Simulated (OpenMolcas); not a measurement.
# GaBH3ClO (SMILES O[B](Cl)[GaH2]), step by step

Aim: a single-point energy (HF/ANO-R0), then a single-point energy (CASSCF(2,2)/ANO-R1), then an energy scan (CASPT2(2,2)/ANO-R1), then the energy along one coordinate (SC-NEVPT2(2,2)/ANO-R1), then an energy scan (MC-PDFT[tPBE](2,2)/ANO-R1) of GaBH3ClO. 

Program for the calculation: OpenMolcas 26.06.

## 1. Starting point

The species is GaBH3ClO (7 atoms), meant as a singlet with charge 0. SMILES: `O[B](Cl)[GaH2]`. The shape is that of a PBE0-D4/def2-TZVP optimisation. This is one conformer, not always the lowest.

Bond lengths: O1–B2 1.344 Å, B2–Cl3 1.789 Å, B2–Ga4 2.095 Å, O1–H5 0.965 Å, Ga4–H6 1.572 Å, Ga4–H7 1.572 Å. Angles: O1–B2–Cl3 118.4°, O1–B2–Ga4 123.4°, Cl3–B2–Ga4 118.3°, B2–O1–H5 114.1°, B2–Ga4–H6 121.3°, B2–Ga4–H7 121.3°, H6–Ga4–H7 117.4°.

## 2. The energy at HF/ANO-R0 (sfX2C) (run 1)

The input, input.xyz:

```xyz
7

O     -0.845500    -1.229100     0.927100
B     -0.031900    -0.664900     0.017900
Cl     0.899000    -1.736200    -1.070500
Ga     0.202400     1.406200    -0.190800
H     -0.850900    -2.194300     0.905900
H     -0.691300     2.232500    -1.186100
H      1.318000     2.185900     0.596500
```

The input, step1.inp:

```
>>> EXPORT MOLCAS_PRINT=2

&GATEWAY
 Coord=input.xyz
 Basis=ANO-R0
 Group=NoSym

&SEWARD

&SCF
 PrOrbitals=0

&LOCALISATION
 Occupied
 Freeze
 Pipek-Mezey

&LOCALISATION
 FileOrb=$Project.LocOrb
 Virtual
 Pipek-Mezey
```

On the command line:

```sh
$ export MOLCAS_MEM=1860
$ pymolcas step1.inp > step1.log
```

The log of the run, shortened:

```text
--- Start Module: gateway ---
[...]
--- Stop Module: gateway /rc=_RC_ALL_IS_WELL_ ---
[...]
      Basis functions           40
[...]
       Convergence after  12 Iterations
[...]
::    Total SCF energy                              -2504.1205620527
[...]
      Total spin, S                                     0.0000000000
[...]
      Total electronic charge=   64.000000
      Total            charge=   -0.000000
[...]
      Dipole Moment (debye):
      Origin of the operator (angstrom)=    0.2336    0.0857   -0.2631
                   X= -1.1375E+00               Y= -3.9897E+00               Z=  1.1826E+00           Total=  4.3140E+00
      Quadrupole Moment (debye*angstrom):
[...]
--- Start Module: localisation ---
[...]
--- Stop Module: localisation /rc=_RC_ALL_IS_WELL_ ---
--- Start Module: localisation ---
[...]
--- Stop Module: localisation /rc=_RC_ALL_IS_WELL_ ---
[...]
```

It took 6.9 s on 1 thread of Intel Xeon Platinum 8259CL at 2.50GHz (Skylake/Cascade Lake), shared host; peak memory 0.38 GiB.

## 3. A single-point energy at CASSCF(2,2)/ANO-R1 (sfX2C, RICD fitting) (run 2)

input.xyz is that of step 2.

The input, step2.input:

```
>>> EXPORT MOLCAS_PRINT=2

&GATEWAY
  Coord = input.xyz
  Basis = ANO-R0
  Group = NoSym

&SEWARD

&RASSCF
  FileOrb = $CurrDir/step1.LocOrb
  Alter = 2
  1 24 32
  1 33 36
  Spin = 1
  Nactel = 2 0 0
  Inactive = 31
  Ras2 = 2
  OrbListing = Nothing
>>> COPY $Project.RunFile RUNFIL1
>>> COPY $Project.RasOrb INPORB

&GATEWAY
  Coord = input.xyz
  Basis = ANO-R1
  Group = NoSym
  RICD

&SEWARD
>>> COPY $Project.RunFile RUNFIL2

&EXPBAS

&RASSCF
  FileOrb = $Project.ExpOrb
  Spin = 1
  Nactel = 2 0 0
  Inactive = 31
  Ras2 = 2
  OrbListing = Nothing
```

On the command line:

```sh
$ export MOLCAS_MEM=1860
$ pymolcas step2.input > step2.log
```

The log of the run, shortened:

```text
--- Start Module: gateway ---
[...]
      Basis functions           40
[...]
      Number of active orbitals                  2
[...]
      Spin quantum number                      0.0
[...]
      Active orbitals                            2
[...]
      Number of CSFs                             3
[...]
      Number of root(s) required                 1
[...]
      Convergence after 14 iterations
[...]
      printout of CI-coefficients larger than  0.05 for root  1
      energy=   -2504.135519
      conf/sym  11     Coeff  Weight
             1  20   0.99477 0.98957
             3  02  -0.10214 0.01043
      Natural orbitals and occupation numbers for root  1
      sym 1:   1.979134   0.020866
      ************************************************************************************************************************
      *                                                    Final results                                                     *
[...]
::    RASSCF root number  1 Total energy:  -2504.13551879
[...]
      Basis functions          100
[...]
      Convergence after 16 iterations
[...]
::    RASSCF root number  1 Total energy:  -2504.64678356
[...]
      Total electronic charge=   64.000000
      Total            charge=   -0.000000
[...]
```

It took 26 s on 1 thread of Intel Xeon Platinum 8259CL at 2.50GHz (Skylake/Cascade Lake), shared host; peak memory 0.39 GiB.

## 4. The energy along one coordinate at CASPT2(2,2)/ANO-R1 (sfX2C, RICD fitting, ipea shift 0.25 Eh, pt2 variant SS) (run 3)

The input, step3.inp:

```
* BClGaH3O CASPT2
>>> COPY $CurrDir/step2.RasOrb $Project.RasOrb
>>> ForEach K in (1, 2, 3, 4, 5, 6, 7, 8, 9)
&gateway
coord=$CurrDir/point$K.xyz
basis=ANO-R1
group=NoSym
ricd
&seward
&rasscf
fileorb=$Project.RasOrb
spin=1
nactel=2 0 0
inactive=31
ras2=2
orblisting=Nothing
&caspt2
imaginary=0.2
frozen=16
>>> EndDo
```

On the command line:

```sh
$ export MOLCAS_MEM=1860
$ pymolcas step3.inp > step3.log
```

The log of the run:

```text
--- Start Module: gateway ---

                                              &GATEWAY

                       available to each process: 1.9 GB of memory, 1 thread

++    Symmetry information:
      ---------------------

                    Character Table for C1

                             E
                    a        1  x, y, xy, Rz, z, xz, Ry, yz, Rx, I
--

++    Basis set information:
      ----------------------

      Basis set label: O.ANO-R...3S2P1D.

      Electronic valence basis set:
      ------------------
      Associated Effective Charge   8.000000 au
      Associated Actual Charge      8.000000 au
      Nuclear Model: Finite nucleus - Gaussian distribution
        Gaussian exponent, Xi/bohr**(-2):  5.86314E+08

      Shell  nPrim  nBasis  Cartesian Spherical Contaminant
         s      13       3        X
         p       8       2        X
         d       4       1                 X

      Basis set label: B.ANO-R...3S2P1D.

      Electronic valence basis set:
      ------------------
      Associated Effective Charge   5.000000 au
      Associated Actual Charge      5.000000 au
      Nuclear Model: Finite nucleus - Gaussian distribution
        Gaussian exponent, Xi/bohr**(-2):  7.11787E+08

      Shell  nPrim  nBasis  Cartesian Spherical Contaminant
         s      12       3        X
         p       7       2        X
         d       3       1                 X

      Basis set label: CL.ANO-R...4S3P1D.

      Electronic valence basis set:
      ------------------
      Associated Effective Charge  17.000000 au
      Associated Actual Charge     17.000000 au
      Nuclear Model: Finite nucleus - Gaussian distribution
        Gaussian exponent, Xi/bohr**(-2):  3.84638E+08

      Shell  nPrim  nBasis  Cartesian Spherical Contaminant
         s      17       4        X
         p      11       3        X
         d       7       1                 X

      Basis set label: GA.ANO-R...5S4P3D1F.

      Electronic valence basis set:
      ------------------
      Associated Effective Charge  31.000000 au
      Associated Actual Charge     31.000000 au
      Nuclear Model: Finite nucleus - Gaussian distribution
        Gaussian exponent, Xi/bohr**(-2):  2.62670E+08

      Shell  nPrim  nBasis  Cartesian Spherical Contaminant
         s      20       5        X
         p      15       4        X
         d       9       3                 X
         f       6       1                 X

      Basis set label: H.ANO-R...2S1P.

      Electronic valence basis set:
      ------------------
      Associated Effective Charge   1.000000 au
      Associated Actual Charge      1.000000 au
      Nuclear Model: Finite nucleus - Gaussian distribution
        Gaussian exponent, Xi/bohr**(-2):  2.12482E+09

      Shell  nPrim  nBasis  Cartesian Spherical Contaminant
         s       7       2        X
         p       4       1        X
--

++    Molecular structure info:
      -------------------------

                    ************************************************
                    **** Cartesian Coordinates / bohr, angstrom ****
                    ************************************************

     Center  Label                x              y              z                     x              y              z
        1      O1              -1.598782      -2.504875       1.747963             -0.846039      -1.325523       0.924982
        2      B2              -0.061301      -1.438692       0.029824             -0.032439      -0.761323       0.015782
        3      CL3              1.697845      -3.463156      -2.026954              0.898461      -1.832623      -1.072618
        4      GA4              0.381462       2.475120      -0.364562              0.201861       1.309777      -0.192918
        5      H5              -1.607968      -4.146626       1.711903             -0.850900      -2.194300       0.905900
        6      H6              -1.307386       4.036601      -2.245407             -0.691839       2.136077      -1.188218
        7      H7               2.489640       3.948539       1.123219              1.317461       2.089477       0.594382

                    ***************************************
                    *    InterNuclear Distances / bohr    *
                    ***************************************

               1 O1            2 B2            3 CL3           4 GA4           5 H5            6 H6
    1 O1       0.000000
    2 B2       2.540196        0.000000
    3 CL3      5.102553        3.379850        0.000000
    4 GA4      5.760597        3.958472        6.305516        0.000000
    5 H5       1.642172        3.543230        5.037319        7.219214        0.000000
    6 H6       7.669603        6.058732        8.082418        2.971196        9.094825        0.000000
    7 H7       7.664990        6.060122        8.092203        2.971342        9.092230        5.076692

               7 H7
    7 H7       0.000000

                    *******************************************
                    *    InterNuclear Distances / angstrom    *
                    *******************************************

[... 160 lines left out ...]
      Convergence after 11 iterations
[... 12 lines left out ...]
      conf/sym  11     Coeff  Weight
[... 14 lines left out ...]
      RASSCF energy for state  1                  -2504.63577805
[... 42 lines left out ...]
      Dipole Moment (debye):
[... 122 lines left out ...]
      Imaginary shift                            0.20
[... 49 lines left out ...]
      Total energy:           -2505.4968764663
[... 309 lines left out ...]
                                         RASSCF iterations: Energy and convergence statistics
[... 22 lines left out ...]
      energy=   -2504.646785
[... 11 lines left out ...]
++    Final optimization conditions:
[... 17 lines left out ...]
      Von Neumann Entropy (Root   1) =  0.07529
[... 109 lines left out ...]
 ###    WARNING: User changed nr of frozen orbitals.                         ###
[... 87 lines left out ...]
      Reference energy:       -2504.6467846676
[... 244 lines left out ...]
      Nuclear repulsion energy =  275.28509718
[... 90 lines left out ...]
      printout of CI-coefficients larger than  0.05 for root  1
[... 9 lines left out ...]
      *                                                    Final results                                                     *
[... 19 lines left out ...]
::    RASSCF root number  1 Total energy:  -2504.63935661
[... 98 lines left out ...]
      Spin density orbitals for root   1 are written to the SPDORB.1 file
[... 99 lines left out ...]
  FINAL CASPT2 RESULT:
[... 30 lines left out ...]
::    CASPT2 Root  1     Total energy:  -2505.50177438
[... 303 lines left out ...]
      Note: transformation to natural orbitals
[... 8 lines left out ...]
      Natural orbitals and occupation numbers for root  1
[... 20 lines left out ...]
      Final state energy(ies):
[... 100 lines left out ...]
      Natural orbitals for root   1 are written to the RASORB.1 file
[... 72 lines left out ...]
 Compute H0 matrices for state    1
[... 35 lines left out ...]
      Reference weight:           0.82321
[... 318 lines left out ...]
      Convergence after 13 iterations
[... 12 lines left out ...]
      conf/sym  11     Coeff  Weight
[... 14 lines left out ...]
      RASSCF energy for state  1                  -2504.57298769
[... 42 lines left out ...]
      Dipole Moment (debye):
[... 122 lines left out ...]
      Imaginary shift                            0.20
[... 51 lines left out ...]
      Total energy:           -2505.4344203624
[... 308 lines left out ...]
                                         RASSCF iterations: Energy and convergence statistics
[... 22 lines left out ...]
      energy=   -2504.532113
[... 11 lines left out ...]
++    Final optimization conditions:
[... 17 lines left out ...]
      Von Neumann Entropy (Root   1) =  0.45388
[... 109 lines left out ...]
 ###    WARNING: User changed nr of frozen orbitals.                         ###
[... 88 lines left out ...]
      Reference energy:       -2504.5321129165
[... 243 lines left out ...]
      Nuclear repulsion energy =  272.09276648
[... 90 lines left out ...]
      printout of CI-coefficients larger than  0.05 for root  1
[... 9 lines left out ...]
      *                                                    Final results                                                     *
[... 19 lines left out ...]
::    RASSCF root number  1 Total energy:  -2504.50353571
[... 98 lines left out ...]
      Spin density orbitals for root   1 are written to the SPDORB.1 file
[... 98 lines left out ...]
  FINAL CASPT2 RESULT:
[... 30 lines left out ...]
::    CASPT2 Root  1     Total energy:  -2505.35670687
[... 302 lines left out ...]
      Note: transformation to natural orbitals
[... 8 lines left out ...]
      Natural orbitals and occupation numbers for root  1
[... 20 lines left out ...]
      Final state energy(ies):
[... 99 lines left out ...]
      Natural orbitals for root   1 are written to the RASORB.1 file
[... 72 lines left out ...]
 Compute H0 matrices for state    1
[... 33 lines left out ...]
      Reference weight:           0.82315
[... 317 lines left out ...]
      Convergence after 13 iterations
[... 12 lines left out ...]
      conf/sym  11     Coeff  Weight
[... 14 lines left out ...]
      RASSCF energy for state  1                  -2504.48509105
[... 42 lines left out ...]
      Dipole Moment (debye):
[... 50 lines left out ...]
      NBO located      1.001 non-bonded electrons on atom GA4
      NBO located      1.001 non-bonded electrons on atom GA4
      NBO located      0.999 non-bonded electrons on atom GA4
      NBO located      0.999 non-bonded electrons on atom GA4
      NBO located      0.999 non-bonded electrons on atom GA4
      NBO located      1.000 non-bonded electrons on atom GA4
      NBO located      1.000 non-bonded electrons on atom GA4
      NBO located      1.000 non-bonded electrons on atom GA4
      NBO located      1.000 non-bonded electrons on atom GA4
      NBO located      1.000 non-bonded electrons on atom GA4
      The remaining   11.376 electrons are to be considered as diffuse
--

--

      Average orbitals are written to the RASORB file
      Natural orbitals for root   1 are written to the RASORB.1 file
      Spin density orbitals for root   1 are written to the SPDORB.1 file

--- Stop Module: rasscf /rc=_RC_ALL_IS_WELL_ ---
--- Module rasscf spent 6 seconds ---

--- Start Module: caspt2 ---

                                              &CASPT2

                       available to each process: 1.9 GB of memory, 1 thread

 ###############################################################################
 ###    WARNING: User changed nr of frozen orbitals.                         ###
 ###############################################################################

++    Wave function specifications:
      -----------------------------

      Number of closed shell electrons          30
      Number of electrons in active shells       2
      Max number of holes in RAS1 space          0
      Max number of electrons in RAS3 space      0
      Number of inactive orbitals               15
      Number of active orbitals                  2
      Number of secondary orbitals              67
      Spin quantum number                      0.0
      State symmetry                             1
      Number of CSFs                             3
      Number of CASSCF root(s) available         1
      CASPT2 state passed to geometry opt.       1
      A file JOBMIX will be created
      This is a CASSCF or RASSCF reference function
--

++    Orbital specifications:
      -----------------------

      Symmetry species                           1
                                                 a
      Frozen orbitals                           16
      Inactive orbitals                         15
      Active orbitals                            2
      Secondary orbitals                        67
      Deleted orbitals                           0
      Number of basis functions                100
--

++    CASPT2 specifications:
      ----------------------

      Type of calculation                        SS-CASPT2
      Fock operator                              state-specific
      IPEA shift                                 0.25
      Real shift                                 0.00
      Imaginary shift                            0.20
      The input orbitals will be transformed to quasi-canonical
--

--------------------------------------------------------------------------------
 Estimated memory requirements:
  POLY3 :                   250070
  RHS:                      824944
  SIGMA :                   796720
  PRPCTL:                        0
 Available workspace:    232484478

++ CASPT2 computation for group   1

********************************************************************************
 Multi-State initialization phase begins for group   1
--------------------------------------------------------------------------------
********************************************************************************
 Compute H0 matrices for state    1
--------------------------------------------------------------------------------
--------------------------------------------------------------------------------
 H0 matrices have been computed.

********************************************************************************
  CASPT2 EQUATION SOLUTION
--------------------------------------------------------------------------------

  Total nr of CASPT2 parameters:
   Before reduction:      688541
   After  reduction:      676917

 Variance of |WF0>:       5.7478872502

 The contributions to the second order correlation energy in atomic units.
-----------------------------------------------------------------------------------------------------------------------------
  IT.      VJTU        VJTI        ATVX        AIVX        VJAI        BVAT        BJAT        BJAI        TOTAL       RNORM
-----------------------------------------------------------------------------------------------------------------------------
   1    -0.000000   -0.000058   -0.000000   -0.011011   -0.020062   -0.000110   -0.046850   -0.763368   -0.841458    0.003332
   2    -0.000000   -0.000059   -0.000000   -0.011151   -0.020080   -0.000111   -0.046908   -0.763432   -0.841740    0.000717
   3    -0.000000   -0.000059   -0.000000   -0.011160   -0.020082   -0.000111   -0.046907   -0.763430   -0.841748    0.000088
   4    -0.000000   -0.000059   -0.000000   -0.011158   -0.020081   -0.000111   -0.046903   -0.763426   -0.841737    0.000010
   5    -0.000000   -0.000059   -0.000000   -0.011158   -0.020080   -0.000111   -0.046903   -0.763426   -0.841737    0.000002
-----------------------------------------------------------------------------------------------------------------------------

  FINAL CASPT2 RESULT:

      Reference energy:       -2504.4850910502
      E2 (Non-variational):      -0.8417371384
      Shift correction:          -0.0033552755
      E2 (Variational):          -0.8450924139
      Total energy:           -2505.3301834641
      Residual norm:              0.0000003044
      Reference weight:           0.82428

      Contributions to the CASPT2 correlation energy
      Active & Virtual Only:         -0.0001105334
      One Inactive Excited:          -0.0580613196
      Two Inactive Excited:          -0.7835652854

++ Denominators, etc.
--------------------------------------------------------------------------------------------------------------
 Report on small energy denominators, large coefficients, and large energy contributions.
CASE  SYMM ACTIVE-MIX  NON-ACTIVE INDICES          DENOMINATOR     RHS VALUE       COEFFICIENT     CONTRIBUTION
VJTU     1  Mu1.0001  In1.030                       0.26962121      0.00000001      0.00001880      0.00000000
VJTU     1  Mu1.0001  In1.031                       0.25201228      0.00000099     -0.00978476     -0.00000001
ATVX     1  Mu1.0001  Se1.034                       0.29858307     -0.00000065      0.00076107     -0.00000000
[... 11 lines of this table left out ...]
BJAIM    1  Se1.054 In1.029 Se1.054 In1.031         2.33374704     -0.07624650      0.03242019     -0.00247193
--

   (Skipping property calculation,
    use PROP keyword to activate)
--

  Total CASPT2 energies:
::    CASPT2 Root  1     Total energy:  -2505.33018346

  A NEW JOBIPH FILE NAMED 'JOBMIX' IS PREPARED.
********************************************************************************
--- Stop Module: caspt2 /rc=_RC_ALL_IS_WELL_ ---
--- Module caspt2 spent 2 seconds ---

>>> END FOREACH

.##################.
.# Happy landing! #.
.##################.

    Timing: Wall=183.35 User=170.20 System=12.11
```

Wall time 3.1 min (1 thread of Intel Xeon Platinum 8259CL at 2.50GHz (Skylake/Cascade Lake), shared host); peak memory 0.16 GiB.

The scan, from its lowest point:

```tsv
H5–O1 (Å)	energy (kJ/mol)
0.869	31.1
0.965	0.0
1.062	18.3
1.207	86.6
1.400	195.1
1.641	310.6
1.931	399.1
2.317	450.3
2.896	468.8
```

[end of part 1 of 3]
